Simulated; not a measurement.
**NdAu: a trial structure relaxed**

The task: take a trial cell of NdAu to zero force and stress.

Method: DFT PBE, scalar-relativistic, plane waves, PAW; 4f electrons in the core of a trivalent norm-conserving potential.

1 further run of the same task is left out (it didn't finish).

### 1 The system as given

It takes space group P4/mmm (No. 123, tetragonal). Conventional cell: a = 3.197 Å, b = 3.197 Å, c = 5.050 Å, α = 90.00°, β = 90.00°, γ = 90.00°. Around Nd (site symmetry 4/mmm) lie 2 Au at 2.52 Å. Au (site symmetry 4/mmm) is surrounded by 2 Nd at 2.52 Å.

Structure file:

```cif
data_structure
_symmetry_space_group_name_H-M 'P 1'
_symmetry_Int_Tables_number 1
_cell_length_a 3.1973
_cell_length_b 3.1973
_cell_length_c 5.0497
_cell_angle_alpha 90.000
_cell_angle_beta 90.000
_cell_angle_gamma 90.000
_cell_volume 51.62
loop_
_atom_site_label
_atom_site_type_symbol
_atom_site_fract_x
_atom_site_fract_y
_atom_site_fract_z
_atom_site_occupancy
Nd1 Nd 0.00000 0.00000 0.50000 1
Au1 Au 0.00000 0.00000 0.00000 1
```

The cell is invented: random cell by space group and Wyckoff sites (P4/mmm, No. 123). Lengths come from tabulated atomic sizes and are only a guess.

### 2 The guess as it stands, on a coarse mesh

Input file input.yaml:

```yaml
crystal:
  lattice:
    - [3.19730541, 0.0, 0.0]
    - [0.0, 3.19730541, 0.0]
    - [0.0, 0.0, 5.04967309]
  atoms:
    - { symbol: Nd, position: [0.0, 0.0, 0.5] }
    - { symbol: Au, position: [0.0, 0.0, 0.0] }
basis:
  ecutwfc: 660
kpoints:
  mp_grid: { grid: [6, 6, 4] }
hamiltonian:
  xc: pbe
  pseudopotentials:
    kind: paw
    paw: { Nd: "pseudopotentials/pbe/nc/lanthanide_3plus/Nd.nc.paw" }
scf:
  occupations: { method: gaussian, width: 0.1 }
  lower_state_search: "off"
output:
  forces: true
  stress: true
  eigenvalues: true
```

Started as:

```
$ dft run input.yaml --threads 1 --pin off --max-ram 2560MiB --backend cpu --events-out ev --progress --plain --runs-dir out
```

The log of the run, shortened:

```text
Warning: RAYON_NUM_THREADS=1 ignored (pool sized by the plan → 1); use --threads N
Nd: read from a norm-conserving record beside PAW files; such a site has no one-centre terms, and under a hybrid no exact exchange with its core (scaled_semilocal), whatever hamiltonian.pseudopotentials.frozen_core_exchange says
[...]
Pseudopotentials: kind: paw
Pseudopotential: Nd, nc, valence charge 11, recommended cutoff 653.07327 eV (normal), <dir>
Pseudopotential: Au, paw, valence charge 19, recommended cutoff 420 eV (normal), Au.paw
Functional definition: PBE
[...]
Crystal: 2 atoms, lattice volume = 51.622 Å³
Basis set: ecut = 660 eV, 1997 PW (Γ), exchange–correlation on 54×54×90 points (8 copies of the dense FFT grid, shifted against one another)
[...]
SCF converged after 10 iterations
Free energy (F): -14187.735591 eV
[...]
E sigma→0 (E₀):  -14187.732045 eV
Entropy (-TS):   -0.007092 eV (-3.546 meV/atom)
Fermi energy:    13.987987 eV
[...]
--- Forces (eV/Å), atoms counted from 1 ---
  atom   1  Nd    -0.00000000     0.00000000     0.00000000
  atom   2  Au     0.00000000     0.00000000     0.00000000
[...]
--- Stress (GPa, compression-positive) ---
        2.300675       0.000000       0.000000
        0.000000       2.300675       0.000000
        0.000000       0.000000      46.722988
  P = ⅓ Tr σ = 17.1081 GPa (171.081 kbar)
--- Band table (eV; the first three rows and the last of 30) ---
  k-point 0: bands = ["-92.1587", "-44.0500", "-43.3812", "-43.3812", "-24.3227", "-5.8329", "-4.5256", "-4.5256", "7.2312", "7.7679", "8.6701", "9.0472", "9.0472", "10.5794", "12.4468", "13.1412", "16.3603", "19.4251", "19.4251"]
[...]
```

Wall time 3.1 s (1 thread of Arm Neoverse V2, shared host); peak memory 0.32 GiB.

The probe gives pressure 17.1 GPa, largest force 0.00 eV/Å, gap on this mesh none (metal). A cheap, loose relaxation comes first.

(Continued in part 2 of 3.)
